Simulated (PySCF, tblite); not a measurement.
# C12H10: changes of charge, part 3 of 3

tblite 0.8.0 and PySCF 2.14.0. Atoms count from 0. The steps go on from the part before.

## (17) Single point (C12H10): B97-2/def2-SVP

Geometry: PBE0-D3(BJ)/def2-SVP, that of another charge or spin state.

The job: settings as JSON, then the geometry in Å.

```
{"job": {"kind": "sp", "xc": "B97-2", "basis": "def2-SVP", "grid": 2}, "charge": 0, "multiplicity": 1}
C     -3.569333    -0.269042     0.232227
C     -2.268136    -0.656784     0.245843
C     -1.129294     0.191360     0.014617
C     -1.310423     1.574202    -0.267555
C     -0.244428     2.420492    -0.497557
C      1.062840     1.920915    -0.457650
C      1.313151     0.559944    -0.182551
C      2.639452     0.074913    -0.146076
C      2.898885    -1.262851     0.124199
C      1.834850    -2.134604     0.363562
C      0.516646    -1.678145     0.331726
C      0.217274    -0.330747     0.060156
H     -4.358945    -1.000332     0.419902
H     -3.893567     0.756323     0.040786
H     -2.074855    -1.710808     0.450463
H     -2.320407     1.982913    -0.305657
H     -0.419699     3.476415    -0.711345
H      1.907771     2.589646    -0.641655
H      3.462372     0.768679    -0.333834
H      3.926996    -1.629110     0.149767
H      2.030406    -3.187253     0.578425
H     -0.278292    -2.398173     0.524470
```

Standard output:

```text
coarse grid: 19232 points
cycle   1  E = -462.7001672611  dE =  1.849e+00  |g| = 3.753e-01  |ddm| = 5.935e+00
cycle   2  E = -462.7092780879  dE = -9.111e-03  |g| = 3.528e-01  |ddm| = 1.122e+00
cycle   3  E = -462.7438385011  dE = -3.456e-02  |g| = 4.233e-02  |ddm| = 4.706e-01
cycle   4  E = -462.7437076579  dE =  1.308e-04  |g| = 4.615e-02  |ddm| = 1.031e-01
cycle   5  E = -462.7443016157  dE = -5.940e-04  |g| = 8.216e-03  |ddm| = 6.360e-02
cycle   6  E = -462.7443181064  dE = -1.649e-05  |g| = 2.854e-03  |ddm| = 1.307e-02
cycle   7  E = -462.7443202423  dE = -2.136e-06  |g| = 6.712e-04  |ddm| = 3.738e-03
final grid: 188216 points
cycle   8  E = -462.7960438742  dE = -4.815e-05  |g| = 1.598e-03  |ddm| = 7.981e-02
cycle   9  E = -462.7960425949  dE =  1.279e-06  |g| = 2.636e-03  |ddm| = 6.902e-03
cycle  10  E = -462.7960446323  dE = -2.037e-06  |g| = 4.238e-04  |ddm| = 3.775e-03
cycle  11  E = -462.7960446717  dE = -3.939e-08  |g| = 2.366e-04  |ddm| = 8.519e-04
cycle  12  E = -462.7960446862  dE = -1.454e-08  |g| = 8.151e-05  |ddm| = 3.593e-04
cycle  13  E = -462.7960446879  dE = -1.724e-09  |g| = 1.934e-05  |ddm| = 1.055e-04
converged SCF energy = -462.7960446879
```

Run time: 17 s. Hardware: 1 thread of Arm Neoverse V1, shared host; peak memory 1 GiB.

## (18) Single point (C12H10+ (doublet), [CH2][CH+]c1cccc2ccccc12): B97-2/def2-SVP

Geometry: PBE0-D3(BJ)/def2-SVP.

Settings changed since step 17:

```diff
@@ -1,2 +1,2 @@
-{"job": {"kind": "sp", "xc": "B97-2", "basis": "def2-SVP", "grid": 2}, "charge": 0, "multiplicity": 1}
+{"job": {"kind": "sp", "xc": "B97-2", "basis": "def2-SVP", "grid": 2}, "charge": 1, "multiplicity": 2}
 C     -3.569333    -0.269042     0.232227
```

Standard output:

```text
final grid: 188216 points
cycle   1  E = -462.5029085660  dE =  4.254e-03  |g| = 1.986e-01  |ddm| = 5.781e-01
cycle   2  E = -462.4565366312  dE =  4.637e-02  |g| = 3.372e-01  |ddm| = 7.191e-01
cycle   3  E = -462.5250056380  dE = -6.847e-02  |g| = 6.532e-02  |ddm| = 4.846e-01
cycle   4  E = -462.5275039130  dE = -2.498e-03  |g| = 8.000e-03  |ddm| = 7.951e-02
cycle   5  E = -462.5275425014  dE = -3.859e-05  |g| = 6.959e-03  |ddm| = 1.860e-02
cycle   6  E = -462.5275837670  dE = -4.127e-05  |g| = 2.528e-03  |ddm| = 1.136e-02
cycle   7  E = -462.5275931585  dE = -9.392e-06  |g| = 1.717e-03  |ddm| = 5.874e-03
cycle   8  E = -462.5275983619  dE = -5.203e-06  |g| = 5.670e-04  |ddm| = 5.279e-03
cycle   9  E = -462.5275987887  dE = -4.268e-07  |g| = 3.718e-04  |ddm| = 1.451e-03
cycle  10  E = -462.5275989570  dE = -1.683e-07  |g| = 1.736e-04  |ddm| = 8.340e-04
cycle  11  E = -462.5275990138  dE = -5.673e-08  |g| = 1.199e-04  |ddm| = 6.079e-04
cycle  12  E = -462.5275990248  dE = -1.100e-08  |g| = 5.126e-05  |ddm| = 2.278e-04
cycle  13  E = -462.5275990262  dE = -1.435e-09  |g| = 5.077e-05  |ddm| = 1.266e-04
converged SCF energy = -462.5275990262
```

Run time: 37 s. Hardware: 1 thread of Arm Neoverse V1, shared host; peak memory 1.2 GiB.

## (19) Changes of charge: B97-2/def2-SVP

This step combines the energies above: geometries from PBE0-D3(BJ)/def2-SVP, zero-point and thermal terms from GFN2-xTB.

The job: settings as JSON, then the geometry in Å.

```
{"job": {"kind": "rx", "dirs": [1], "geom": {"xc": "PBE0", "basis": "def2-SVP", "d3": "d3bj", "grid": 1}, "level": {"xc": "B97-2", "basis": "def2-SVP", "grid": 2}}, "charge": 0, "multiplicity": 1}
C     -3.468053    -0.377268     0.514755
C     -2.275800    -0.735730     0.024020
C     -1.131780     0.167172    -0.175925
C     -1.336731     1.480367    -0.566645
C     -0.261263     2.366196    -0.778694
C      1.033355     1.935212    -0.614159
C      1.301569     0.599910    -0.219658
C      2.631637     0.139211    -0.038695
C      2.886932    -1.150884     0.361061
C      1.814079    -2.036717     0.604828
C      0.513282    -1.619880     0.437038
C      0.212310    -0.299593     0.010338
H     -4.282323    -1.100431     0.602178
H     -3.666684     0.642157     0.858239
H     -2.128525    -1.781932    -0.264685
H     -2.357716     1.825382    -0.743558
H     -0.464183     3.392999    -1.091266
H      1.873485     2.612062    -0.788223
H      3.453905     0.835924    -0.220967
H      3.915839    -1.491395     0.497431
H      2.018670    -3.057939     0.934441
H     -0.301650    -2.313138     0.649317
```

Output (the driver's rows laid out field by field):

```text
ionisation and electron attachment, B97-2/def2-SVP // PBE0-D3(BJ)/def2-SVP

row 1
  change                  oxidation
  charge                  1
  multiplicity            2
  vertical_ev             7.59
  vertical_s2             0.763
  formula                 C12H10
  smiles                  [CH2][CH+]c1cccc2ccccc12
  kept                    yes
  pieces                  1
  point_group             Cs
  adiabatic_electronic_ev 7.4354
  adiabatic_ev            7.3771
  free_energy_ev          7.3508
  s2                      0.769
  bonds_moved             2 3 1.385 1.423; 1 2 1.471 1.439; 3 4 1.409 1.38; 4 5 1.374 1.4
  spin_on                 0 C 0.283; 5 C 0.255; 2 C 0.194; 7 C 0.154
  charge_moved            0 C 0.122; 5 C 0.109; 2 C 0.081
  vertical_back_ev        7.3048
  relaxation_parent_ev    0.1306
  relaxation_ion_ev       0.1546
  reorganisation_ev       0.2852
```

Wall time 1.8 min (1 thread of Arm Neoverse V1, shared host); peak memory 1.2 GiB.

Energy taken up on oxidation, or given off on reduction (eV; adiabatic with zero-point energy):

| change | product | vertical | adiabatic | free energy | reorganisation | ⟨S²⟩ |
| --- | --- | --- | --- | --- | --- | --- |
| oxidation (multiplicity 2) | [CH2][CH+]c1cccc2ccccc12 | 7.59 | 7.38 | 7.35 | 0.29 | 0.77 |

On oxidation to multiplicity 2 charge changes most on C0 (+0.12 e), C5 (+0.11 e), C2 (+0.08 e); the spin sits on C0 (0.28), C5 (0.26), C2 (0.19); the bond C2–C3 goes from 1.385 to 1.423 Å.

## (20) What came out

What follows sums up all 3 parts.

| quantity | value |
| --- | --- |
| strongest single infrared mode (GFN2-xTB) | 3085 cm⁻¹, 107 km/mol |
| zero-point energy (GFN2-xTB) | 109.7 kcal/mol |
| point group | C1 |
| rotational constants (main isotopes) | 1.61, 0.85, 0.56 GHz |
| ionisation energy (wB97X-D3(BJ)/ma-def2-SVP) | vertical 7.94 eV, adiabatic 7.73 eV |
| ionisation energy (B97-2/def2-SVP) | vertical 7.59 eV, adiabatic 7.38 eV |

What this shows: All 60 modes are real, so the xTB geometry is a minimum. GFN2-xTB is a fitted tight-binding method: band positions and strengths are rough. Its intensities can rank the bands wrongly. Relaxing lowered the energy by 0.066 eV in 3 steps; the close pair that moved most is C0–H13, from 1.077 to 1.094 Å (PBE0/def2-SVP). At wB97X-D3(BJ)/ma-def2-SVP, relaxation with the zero-point term after oxidation moves the energy taken up from 7.94 eV (vertical) to 7.73 eV (adiabatic, with zero-point energy).
